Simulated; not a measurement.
# Ni started in the widest void in zincblende InP, 65 atoms, charge +2, part 3 of 4

PAW. Earlier steps stand in the parts before.

## (4) The band

in.yaml reads:

```yaml
crystal:
  lattice:
    - [11.756020, 0.000000, 0.000000]
    - [0.000000, 11.756020, 0.000000]
    - [0.000000, 0.000000, 11.756020]
  atoms:
    - { symbol: In, position: [0.000930, 0.000654, 0.000807] }
    - { symbol: In, position: [0.997442, 0.999068, 0.498391] }
    - { symbol: In, position: [0.999451, 0.501279, 0.999280] }
    - { symbol: In, position: [0.995557, 0.502349, 0.498691] }
    - { symbol: In, position: [0.498827, 0.999136, 0.996979] }
    - { symbol: In, position: [0.502540, 0.999367, 0.502318] }
    - { symbol: In, position: [0.498840, 0.502368, 0.995383] }
    - { symbol: In, position: [0.497385, 0.515103, 0.496819] }
    - { symbol: In, position: [0.247862, 0.250341, 0.996039] }
    - { symbol: In, position: [0.233485, 0.255773, 0.500680] }
    - { symbol: In, position: [0.248753, 0.751303, 0.999707] }
    - { symbol: In, position: [0.247317, 0.754324, 0.498613] }
    - { symbol: In, position: [0.749356, 0.251179, 0.998416] }
    - { symbol: In, position: [0.750778, 0.247120, 0.502508] }
    - { symbol: In, position: [0.750389, 0.749319, 0.000701] }
    - { symbol: In, position: [0.749351, 0.751942, 0.499988] }
    - { symbol: In, position: [0.250669, 0.005853, 0.250559] }
    - { symbol: In, position: [0.250694, 0.999772, 0.749765] }
    - { symbol: In, position: [0.249085, 0.500299, 0.248939] }
    - { symbol: In, position: [0.251152, 0.503805, 0.745174] }
    - { symbol: In, position: [0.749834, 0.999807, 0.250449] }
    - { symbol: In, position: [0.753046, 0.997742, 0.752849] }
    - { symbol: In, position: [0.745012, 0.503647, 0.251071] }
    - { symbol: In, position: [0.750159, 0.498852, 0.749967] }
    - { symbol: In, position: [0.996147, 0.250446, 0.247774] }
    - { symbol: In, position: [0.998898, 0.251218, 0.748881] }
    - { symbol: In, position: [0.999782, 0.751229, 0.248523] }
    - { symbol: In, position: [0.000750, 0.749410, 0.750241] }
    - { symbol: In, position: [0.500837, 0.255799, 0.233033] }
    - { symbol: In, position: [0.502511, 0.247389, 0.750460] }
    - { symbol: In, position: [0.498575, 0.754399, 0.247145] }
    - { symbol: In, position: [0.500277, 0.752010, 0.748999] }
    - { symbol: P, position: [0.124529, 0.127764, 0.124439] }
    - { symbol: P, position: [0.122572, 0.122011, 0.624799] }
    - { symbol: P, position: [0.124253, 0.625032, 0.124049] }
    - { symbol: P, position: [0.124211, 0.625023, 0.620997] }
    - { symbol: P, position: [0.625134, 0.122071, 0.122172] }
    - { symbol: P, position: [0.627999, 0.121037, 0.627934] }
    - { symbol: P, position: [0.621048, 0.625048, 0.124102] }
    - { symbol: P, position: [0.626111, 0.625569, 0.625833] }
    - { symbol: P, position: [0.370871, 0.378692, 0.118050] }
    - { symbol: P, position: [0.380039, 0.367701, 0.617271] }
    - { symbol: P, position: [0.372867, 0.878491, 0.124262] }
    - { symbol: P, position: [0.374315, 0.875034, 0.623890] }
    - { symbol: P, position: [0.870450, 0.376039, 0.125445] }
    - { symbol: P, position: [0.874193, 0.375037, 0.623897] }
    - { symbol: P, position: [0.874322, 0.875388, 0.124173] }
    - { symbol: P, position: [0.875841, 0.873512, 0.625150] }
    - { symbol: P, position: [0.380879, 0.131984, 0.380540] }
    - { symbol: P, position: [0.374219, 0.124951, 0.873722] }
    - { symbol: P, position: [0.370832, 0.630050, 0.370652] }
    - { symbol: P, position: [0.373944, 0.626964, 0.871949] }
    - { symbol: P, position: [0.873927, 0.124848, 0.374044] }
    - { symbol: P, position: [0.876215, 0.125355, 0.875789] }
    - { symbol: P, position: [0.872159, 0.626813, 0.373619] }
    - { symbol: P, position: [0.874307, 0.624252, 0.874158] }
    - { symbol: P, position: [0.118279, 0.378663, 0.370759] }
    - { symbol: P, position: [0.125635, 0.375949, 0.870327] }
    - { symbol: P, position: [0.124565, 0.878207, 0.372607] }
    - { symbol: P, position: [0.124345, 0.875389, 0.874195] }
    - { symbol: P, position: [0.617638, 0.367346, 0.379754] }
    - { symbol: P, position: [0.624077, 0.375077, 0.874019] }
    - { symbol: P, position: [0.624098, 0.875001, 0.374114] }
    - { symbol: P, position: [0.625499, 0.873385, 0.875574] }
    - { symbol: Ni, position: [0.453394, 0.290138, 0.453135] }
  symmetry: { detect: false }
kpoints:
  mp_grid: { grid: [1, 1, 1], shift: [0.25, 0.25, 0.25] }
hamiltonian:
  xc: pbesol
total_charge: 2
scf:
  occupations: { method: fermi_dirac, width: 0.01 }
neb:
  images: 5
  f_tol: 0.06
  max_iterations: 90
  relax_end_points: true
  final_atoms:
    - { symbol: In, position: [0.000930, 0.000654, 0.000807] }
    - { symbol: In, position: [0.997442, 0.999068, 0.498391] }
    - { symbol: In, position: [0.999451, 0.501279, 0.999280] }
    - { symbol: In, position: [0.995557, 0.502349, 0.498691] }
    - { symbol: In, position: [0.498827, 0.999136, 0.996979] }
    - { symbol: In, position: [0.502540, 0.999367, 0.502318] }
    - { symbol: In, position: [0.498840, 0.502368, 0.995383] }
    - { symbol: In, position: [0.497385, 0.515103, 0.496819] }
    - { symbol: In, position: [0.247862, 0.250341, 0.996039] }
    - { symbol: In, position: [0.233485, 0.255773, 0.500680] }
    - { symbol: In, position: [0.248753, 0.751303, 0.999707] }
    - { symbol: In, position: [0.247317, 0.754324, 0.498613] }
    - { symbol: In, position: [0.749356, 0.251179, 0.998416] }
    - { symbol: In, position: [0.750778, 0.247120, 0.502508] }
    - { symbol: In, position: [0.750389, 0.749319, 0.000701] }
    - { symbol: In, position: [0.749351, 0.751942, 0.499988] }
    - { symbol: In, position: [0.250669, 0.005853, 0.250559] }
    - { symbol: In, position: [0.250694, 0.999772, 0.749765] }
    - { symbol: In, position: [0.249085, 0.500299, 0.248939] }
    - { symbol: In, position: [0.251152, 0.503805, 0.745174] }
    - { symbol: In, position: [0.749834, 0.999807, 0.250449] }
    - { symbol: In, position: [0.753046, 0.997742, 0.752849] }
    - { symbol: In, position: [0.745012, 0.503647, 0.251071] }
    - { symbol: In, position: [0.750159, 0.498852, 0.749967] }
    - { symbol: In, position: [0.996147, 0.250446, 0.247774] }
    - { symbol: In, position: [0.998898, 0.251218, 0.748881] }
    - { symbol: In, position: [0.999782, 0.751229, 0.248523] }
    - { symbol: In, position: [0.000750, 0.749410, 0.750241] }
    - { symbol: In, position: [0.500837, 0.255799, 0.233033] }
    - { symbol: In, position: [0.502511, 0.247389, 0.750460] }
    - { symbol: In, position: [0.498575, 0.754399, 0.247145] }
    - { symbol: In, position: [0.500277, 0.752010, 0.748999] }
    - { symbol: P, position: [0.124529, 0.127764, 0.124439] }
    - { symbol: P, position: [0.122572, 0.122011, 0.624799] }
    - { symbol: P, position: [0.124253, 0.625032, 0.124049] }
    - { symbol: P, position: [0.124211, 0.625023, 0.620997] }
    - { symbol: P, position: [0.625134, 0.122071, 0.122172] }
    - { symbol: P, position: [0.627999, 0.121037, 0.627934] }
    - { symbol: P, position: [0.621048, 0.625048, 0.124102] }
    - { symbol: P, position: [0.626111, 0.625569, 0.625833] }
    - { symbol: P, position: [0.370871, 0.378692, 0.118050] }
    - { symbol: P, position: [0.380039, 0.367701, 0.617271] }
    - { symbol: P, position: [0.372867, 0.878491, 0.124262] }
    - { symbol: P, position: [0.374315, 0.875034, 0.623890] }
    - { symbol: P, position: [0.870450, 0.376039, 0.125445] }
    - { symbol: P, position: [0.874193, 0.375037, 0.623897] }
    - { symbol: P, position: [0.874322, 0.875388, 0.124173] }
    - { symbol: P, position: [0.875841, 0.873512, 0.625150] }
    - { symbol: P, position: [0.380879, 0.131984, 0.380540] }
    - { symbol: P, position: [0.374219, 0.124951, 0.873722] }
    - { symbol: P, position: [0.370832, 0.630050, 0.370652] }
    - { symbol: P, position: [0.373944, 0.626964, 0.871949] }
    - { symbol: P, position: [0.873927, 0.124848, 0.374044] }
    - { symbol: P, position: [0.876215, 0.125355, 0.875789] }
    - { symbol: P, position: [0.872159, 0.626813, 0.373619] }
    - { symbol: P, position: [0.874307, 0.624252, 0.874158] }
    - { symbol: P, position: [0.118279, 0.378663, 0.370759] }
    - { symbol: P, position: [0.125635, 0.375949, 0.870327] }
    - { symbol: P, position: [0.124565, 0.878207, 0.372607] }
    - { symbol: P, position: [0.124345, 0.875389, 0.874195] }
    - { symbol: P, position: [0.617638, 0.367346, 0.379754] }
    - { symbol: P, position: [0.624077, 0.375077, 0.874019] }
    - { symbol: P, position: [0.624098, 0.875001, 0.374114] }
    - { symbol: P, position: [0.625499, 0.873385, 0.875574] }
    - { symbol: Ni, position: [0.578394, 0.415138, 0.578135] }
```

Command:

```console
$ dft run in.yaml --threads 4 --pin off --max-ram 42750MiB --runs-dir r --events-out ev --progress --plain --backend cuda --devices 0, --max-vram 37GiB
```

The log of the run:

```text
Pseudopotentials: kind: paw
Functional definition: PBEsol
  exchange = pbesol_x
  correlation = pbesol_c
parallel-image band execution: 3 concurrent image workers
NEB image 0
Crystal: 65 atoms, lattice volume = 1624.729 Å³
Basis set: ecut = 420 eV, 31559 PW (Γ), exchange–correlation on 160×160×160 points (8 copies of the dense FFT grid, shifted against one another)
Bands: 361, of which v1, the nominal top of the filled ones, is band 296 counted from 1 (295 counted from 0)
Symmetry: 1 space group operations
k-points: 1
Non-local potential: In, projectors of the file, l = 0: 2, l = 1: 2, l = 2: 2, l = 3: 2
Non-local potential: P, projectors of the file, l = 0: 2, l = 1: 2, l = 2: 2
Non-local potential: Ni, projectors of the file, l = 0: 3, l = 1: 2, l = 2: 3, l = 3: 1
PAW form: soft (Blöchl's): semilocal exchange-correlation on the pseudo side does not see the compensation charge
PAW frozen core: In, regenerated for the run's functional, and the local potential with it (the file was generated under x = pbe(κ = 0.804, μ = 0.2195149727645171), c = pbe(β = 0.06672455060314922))
PAW frozen core: P, regenerated for the run's functional, and the local potential with it (the file was generated under x = pbe(κ = 0.804, μ = 0.2195149727645171), c = pbe(β = 0.06672455060314922))
PAW frozen core: Ni, regenerated for the run's functional, and the local potential with it (the file was generated under x = pbe(κ = 0.804, μ = 0.2195149727645171), c = pbe(β = 0.06672455060314922))
PAW one-centre angular grid: In, 590 points (default); XC on 64 Gauss nodes
PAW one-centre angular grid: P, 110 points (default); XC on 64 Gauss nodes
PAW one-centre angular grid: Ni, 590 points (default); XC on 64 Gauss nodes
Initial density: superposition of atomic densities (neutral atoms scaled as one to the charged cell's electrons: chi_scale 0, normalization atom), corrected by the library's trained network
Initial wavefunctions: pseudopotential atomic-orbital guess
Functional: x = pbesol(κ = 0.804, μ = 0.12345679012345678), c = pbesol(β = 0.046)
SCF iter   1: F=—  HF=-206326.599768 eV  |F-HF|=—  |Δ(HF+E_count)|=         —  Δρ=1.44e-2  dr2=4.58e0  ethr=1.77e-3  ⟨swp⟩=8.0  Hψ=1532  notcnv=0  defer=10
preconditioner: auto → Resta (q_TF=auto, 2.306 Å⁻¹)  ε∞=3.9  [insulator: Δε(μ)=0.181 eV  Ē_g=13.168 eV  σ=0.010 eV  W_gap=1.00  n_scr=340 (ndim 8)  ℏωp=22.3 eV  f_vac=0.023  D(μ)=0.05/eV (n_scr^D=0)  ε∞_Penn≈3.9]
SCF iter   2: F=—  HF=-206328.470677 eV  |F-HF|=—  |Δ(HF+E_count)|=    1.87e0  Δρ=6.60e-2  dr2=6.93e1  ethr=7.74e-4  ⟨swp⟩=4.0  Hψ=735  notcnv=0  defer=59  recentre
[... 11 lines of SCF cycles left out ...]
SCF iter  14: F=—  HF=-206325.760463 eV  |F-HF|=—  |Δ(HF+E_count)|=   2.06e-8  Δρ=3.87e-6  dr2=4.33e-7  ethr=7.42e-11  ⟨swp⟩=3.0  Hψ=669  notcnv=0  defer=59
SCF iter  15: F=-206325.760463 eV  HF=-206325.760463 eV  |F-HF|=2.91e-11  |Δ(HF+E_count)|=   1.86e-8  Δρ=5.60e-7  dr2=4.95e-9  ethr=1.69e-11  ⟨swp⟩=2.0  Hψ=1036  notcnv=0
SCF 1 converged in 15 iterations: F = -206325.760463 eV  dr2 = 4.95e-9
NSCF: frozen V_eff on 1 k-points
NEB image 6
[... 4 lines left out ...]
NSCF: frozen V_eff on 1 k-points
NEB end point (image 0): max|allowed force component| = 7.022e-3 eV/Å (the criterion of neb.relax_end_points is 1.200e-2)
NEB end point (image 6): max|allowed force component| = 1.464e1 eV/Å (the criterion of neb.relax_end_points is 1.200e-2)
NEB image 0, for its relaxation
[... 2 lines left out ...]
[... from here the SCF cycle lines were not kept, up to the last twenty ...]
[... 1 line left out ...]
NEB image 0
NSCF: frozen V_eff on 1 k-points
NEB end point (image 0): relaxed in 2 SCF iterations, 0.000000 eV lower, largest move of an atom 0.000 Å; not tested for a saddle point
NEB image 6, for its relaxation
[... 1 line left out ...]
NEB image 6, for its relaxation
[... 2 lines left out ...]
NEB image 6, for its relaxation
[... 1 line left out ...]
NEB image 6, for its relaxation
[... 1 line left out ...]
NEB image 6, for its relaxation
[... 2 lines left out ...]
NEB image 6, for its relaxation
[... 1 line left out ...]
NEB image 6, for its relaxation
[... 2 lines left out ...]
NEB image 6, for its relaxation
[... 1 line left out ...]
NEB image 6, for its relaxation
[... 1 line left out ...]
NEB image 6, for its relaxation
[... 1 line left out ...]
NEB image 6, for its relaxation
[... 1 line left out ...]
NEB image 6, for its relaxation
[... 1 line left out ...]
NEB image 6
[... 1 line left out ...]
NSCF: frozen V_eff on 1 k-points
NEB end point (image 6): relaxed in 115 SCF iterations, 4.869584 eV lower, largest move of an atom 0.634 Å; not tested for a saddle point
NEB image 1
[... 1 line left out ...]
NEB image 2
[... 1 line left out ...]
NEB image 3
[... 1 line left out ...]
NEB image 4
[... 1 line left out ...]
NEB image 5
[... from here on, the SCF cycles and remarks between the steps are left out, and one step in 2 is shown ...]
NEB iter   1: max|band force component| = 4.744e0 eV/Å  barrier→ = 2.0630 eV  barrier← = 1.3334 eV  Δτ_max = 0.1996 Å  (99 SCF iters)
NEB iter   2: max|band force component| = 1.336e0 eV/Å  barrier→ = 0.8226 eV  barrier← = 0.0930 eV  Δτ_max = 0.1655 Å  (57 SCF iters)
NEB iter   4: max|band force component| = 4.040e-1 eV/Å  barrier→ = 0.7333 eV  barrier← = 0.0037 eV  CI = image 5  Δτ_max = 0.1978 Å  (76 SCF iters)
NEB iter   6: max|band force component| = 7.894e-1 eV/Å  barrier→ = 0.7585 eV  barrier← = 0.0290 eV  CI = image 5  Δτ_max = 0.1006 Å  (95 SCF iters)
NEB iter   8: max|band force component| = 8.312e-2 eV/Å  barrier→ = 0.7585 eV  barrier← = 0.0289 eV  CI = image 5  Δτ_max = 0.0251 Å  (70 SCF iters)
NEB iter   9: max|band force component| = 4.140e-2 eV/Å  barrier→ = 0.7585 eV  barrier← = 0.0289 eV  CI = image 5  Δτ_max = 0.0000 Å  (463 SCF iters)
SCF converged after 5 iterations
Free energy (F): -206325.001993 eV
Harris-Foulkes:  -206325.001993 eV  (|F-HF|=1.71e-8)
Internal energy: -206325.001714 eV  (E = F + TS)
E sigma→0 (E₀):  -206325.001853 eV
Entropy (-TS):   -0.000278 eV (-0.004 meV/atom)
Fermi energy:    6.856212 eV
--- Per-component energies (eV) ---
  E_band       = -2185.933376
  E_kinetic    = 10289.432513
  E_local      = -51409.371308  (includes V_loc(G=0)·N_el)
  E_nonlocal   = 13526.748320
  E_hartree    = 20562.376413
  E_xc         = -8834.431714
  E_vxc        = -5206.570973  (∫ρ·V_xc dr)
  E_paw        = -150048.299039  (= ΣΔE_a)
  E_vpaw       = -10510.939859  (= ΣTr[D̂ρ^β])
  E_aug_tail   = 0.001417  (compensation charges beyond the density's cutoff)
  E_ewald      = -40420.679559
  E_core_change = 9.221243  (= ΣΔE_core)
  E_smearing   = -0.000278  (= −TS)
  E_closure    = 0.000000  (closes the sum)
  E_deformation_potential = 26.268879  (in the stress; not in F)
  Σ components = -206325.001993   (vs F -206325.001993, Δ=0.00e0)
--- Forces (eV/Å), atoms counted from 1 ---
  atom   1  In     0.00007027    -0.00013261     0.00006772
  atom   2  In    -0.00012873    -0.00013360    -0.00009038
[... 3 atoms left out ...]
  atom   6  In     0.00021038     0.00004548     0.00019933
[... 1 atom left out ...]
  atom   8  In    -0.00025323    -0.00000083    -0.00038991
[... 1 atom left out ...]
  atom  10  In     0.00008809    -0.00016430     0.00009349
[... 3 atoms left out ...]
  atom  14  In    -0.00032058     0.00015653    -0.00009170
[... 4 atoms left out ...]
  atom  19  In    -0.00004169     0.00000570    -0.00004284
[... 2 atoms left out ...]
  atom  22  In    -0.00014698     0.00027377    -0.00015251
[... 6 atoms left out ...]
  atom  29  In     0.00008285    -0.00017221     0.00006513
  atom  30  In    -0.00011623     0.00016809    -0.00034465
[... 10 atoms left out ...]
  atom  41  P     -0.00006769     0.00011225    -0.00004178
  atom  42  P      0.00042111     0.00013156     0.00011419
[... 6 atoms left out ...]
  atom  49  P      0.00001092     0.00013071     0.00001174
[... 1 atom left out ...]
  atom  51  P      0.00025002    -0.00030370     0.00029459
[... 9 atoms left out ...]
  atom  61  P      0.00004688     0.00018108     0.00044139
[... 3 atoms left out ...]
  atom  65  Ni    -0.00008859    -0.00022006    -0.00005600
  max |Σ_I F_I| component: 3.48e-5 eV/Å
--- Band table (eV) ---
[... 1 line left out ...]
--- NEB band (7 images, 9 band iterations, 1081 SCF iterations, 117 more in tests of the images' electronic states and relaxations of end points) ---
  forward barrier  = 0.758470 eV
  backward barrier = 0.028886 eV
  lagrangian_above_aufbau_ev (what the smearing adds, to first order; not taken off the barriers): saddle image -0.000035 eV, end points -0.000002 and -0.000048 eV
  climbing image's point = a first-order saddle point (lowest curvatures found: -0.88 and 0.77 eV/Å²)
  energies are F+E_penalty+E_count in eV, relative to image 0
  image     s (Å)  Δ vs image 0  max|band force component| (eV/Å)
      0    0.0000      0.000000                                 —
      1    0.6669      0.225857                          1.270e-2
      2    1.3336      0.125304                          2.492e-2
      3    2.0000      0.150433                          4.140e-2
      4    2.6662      0.555139                          6.955e-3
  *   5    3.3323      0.758470                          4.406e-4
      6    3.7090      0.729585                                 —
  saddle-point geometry (image 5):
  cell:  # Å, volume = 1624.7291 Å³
    - [11.75602, 0.0, 0.0]
    - [0.0, 11.75602, 0.0]
    - [0.0, 0.0, 11.75602]
  atoms:
    - { symbol: In, position: [-0.0005154143318037331, 0.0002042808462567162, -0.0007294770016481152] }
    - { symbol: In, position: [0.9957038938448896, 1.005137922462173, 0.5003771319988122] }
[... 5 atoms left out ...]
    - { symbol: In, position: [0.4769111855541932, 0.5501162783077541, 0.47670926125973767] }
[... 1 atom left out ...]
    - { symbol: In, position: [0.25374506320583323, 0.248336754427328, 0.4988220110145513] }
[... 8 atoms left out ...]
    - { symbol: In, position: [0.2421486490073163, 0.494621796699097, 0.24193493294876578] }
[... 9 atoms left out ...]
    - { symbol: In, position: [0.4990368262378381, 0.24833695980153367, 0.25353266788024875] }
[... 11 atoms left out ...]
    - { symbol: P, position: [0.37593204450848705, 0.37294414764917166, 0.12553775681321996] }
    - { symbol: P, position: [0.38873806855293364, 0.3769725768052564, 0.6120944020225526] }
[... 6 atoms left out ...]
    - { symbol: P, position: [0.37420627738346446, 0.12071162305229274, 0.37399253914184316] }
[... 1 atom left out ...]
    - { symbol: P, position: [0.3506681596608553, 0.6485300808173116, 0.3504539505731356] }
[... 13 atoms left out ...]
    - { symbol: Ni, position: [0.5718435053168771, 0.39577712154985095, 0.5716279642039099] }
```

Run time: 1.9 min. Hardware: 1 × NVIDIA H100 80GB HBM3 with 4 threads of AMD EPYC 7R13, shared host; peak host memory 2.6 GiB.

Images of the final band:

```csv
image,path (Å),energy (eV),Ni65: x,y,z (Å)
0,0.00,0.000,5.330,3.411,5.327
1,0.67,0.226,5.712,3.285,5.710
2,1.33,0.125,6.155,3.313,6.153
3,2.00,0.150,6.431,3.666,6.429
4,2.67,0.555,6.526,4.182,6.523
5,3.33,0.758,6.723,4.653,6.720
6,3.71,0.730,6.784,4.930,6.785
```

At the highest image the nearest atoms to Ni65 are P61 at 2.22 Å, P42 at 2.22 Å, In8 at 2.40 Å, P40 at 2.73 Å, In14 at 2.82 Å.

The barrier read from these images is 0.76 eV, at the single k point (¼, ¼, ¼) in a cell of 65 atoms.

[end of part 3 of 4]
